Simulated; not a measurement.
**MnBr: one candidate structure**

Where does MnBr go from the start given, caesium chloride type (Pm-3m, No. 221)?

Program: an electronic-structure code. Level of theory: DFT PBE, scalar-relativistic, plane waves, PAW. These are calculated values, not measurements.

**1. The starting structure**

Symmetry: Pm-3m, No. 221, cubic system. The conventional cell has a = 3.526 Å, b = 3.526 Å, c = 3.526 Å, α = 90.00°, β = 90.00°, γ = 90.00°. Around Mn (site symmetry m-3m) lie 8 Br at 3.05 Å. Br (site symmetry m-3m) is surrounded by 8 Mn at 3.05 Å.

Structure file:

```cif
data_structure
_symmetry_space_group_name_H-M 'P 1'
_symmetry_Int_Tables_number 1
_cell_length_a 3.5256
_cell_length_b 3.5256
_cell_length_c 3.5256
_cell_angle_alpha 90.000
_cell_angle_beta 90.000
_cell_angle_gamma 90.000
_cell_volume 43.82
loop_
_atom_site_label
_atom_site_type_symbol
_atom_site_fract_x
_atom_site_fract_y
_atom_site_fract_z
_atom_site_occupancy
Mn1 Mn 0.00000 0.00000 0.00000 1
Br1 Br 0.50000 0.50000 0.50000 1
```

This is candidate A: caesium chloride type (Pm-3m, No. 221).

**2. Quick check of gap, pressure and forces (candidate A)**

Input file input.yaml:

```yaml
crystal:
  lattice:
    - [3.5255944529, 0.0, 0.0]
    - [0.0, 3.5255944529, 0.0]
    - [0.0, 0.0, 3.5255944529]
  atoms:
    - { symbol: Mn, position: [0.0, 0.0, 0.0], spin: 4.0 }
    - { symbol: Br, position: [0.5, 0.5, 0.5] }
basis:
  ecutwfc: 420
kpoints:
  mp_grid: { grid: [6, 6, 6] }
hamiltonian:
  xc: pbe
scf:
  occupations: { method: gaussian, width: 0.1 }
  lower_state_search: "off"
output:
  forces: true
  stress: true
  eigenvalues: true
  populations: true
magnetization:
  spin_polarized: true
```

On the command line:

```bash
$ dft run input.yaml --threads 1 --pin off --max-ram 2560MiB --backend cpu --events-out ev --progress --plain --runs-dir out
```

What it wrote, shortened:

```text
[...]
SCF converged after 10 iterations
an eigenvalue changed by more than its tolerance at an iteration that met the thresholds in force, so the SCF went on 1 time: the last check found none over its tolerance
Magnetization: 4.2079 μB (13.1040 up, 8.8960 down)
Absolute magnetization: 4.2233 μB (∫|ρ↑−ρ↓|, with the PAW one-centre terms)
Spin contamination: 0.0623 ħ² per cell (⟨S²⟩ above its minimum at these occupations)
Per-site moments (μB) at R_I (Å): [(4.033078254954452, 1.2594674233568213), (0.07704306982808157, 1.2594674233568213)]
Free energy (F): -6681.329715 eV
[...]
E sigma→0 (E₀):  -6681.325865 eV
Entropy (-TS):   -0.007701 eV (-3.851 meV/atom)
Fermi energy:    9.663148 eV
[...]
--- Forces (eV/Å), atoms counted from 1 ---
  atom   1  Mn    -0.00000000     0.00000000     0.00000000
  atom   2  Br     0.00000000    -0.00000000     0.00000000
[...]
--- Stress (GPa, compression-positive) ---
       -4.269883       0.000000       0.000000
        0.000000      -4.269883       0.000000
        0.000000       0.000000      -4.269883
  P = ⅓ Tr σ = -4.2699 GPa (-42.699 kbar)
--- Band table (eV; the first three rows and the last of 40) ---
  k-point 0 ↑: bands = ["-71.7275", "-40.5185", "-40.5185", "-40.5185", "-7.8335", "5.6109", "5.6109", "5.6109", "6.4367", "6.4367", "7.0194", "7.0194", "7.0194", "7.3644", "15.0820", "15.0820", "19.2876"]
[...]
--- Löwdin populations: 2 sites ---
  site symbol       q [e]    m [muB]
     0     Mn     14.3852     4.1456
     1     Br      7.4286     0.0910
  spilling = 0.008465 (of n_electrons = 22.000000)
```

Wall time 3.3 s (1 thread of Intel Xeon Platinum 8488C (Sapphire Rapids), shared host); peak memory 0.33 GiB.

By site:

```
atom  moment in the atom's sphere (μB)  Löwdin electrons
 Mn1                              4.03             14.39
 Br2                              0.08              7.43
```

The Löwdin counts miss 0.19 of the 22 electrons, which the atomic orbitals do not span, so they are no charges.

Read-out: pressure -4.3 GPa, largest force 0.00 eV/Å, gap on this mesh none (metal). With stress or forces this large, a rough relaxation on a coarse mesh goes ahead of the careful one.

[end of part 1 of 4]
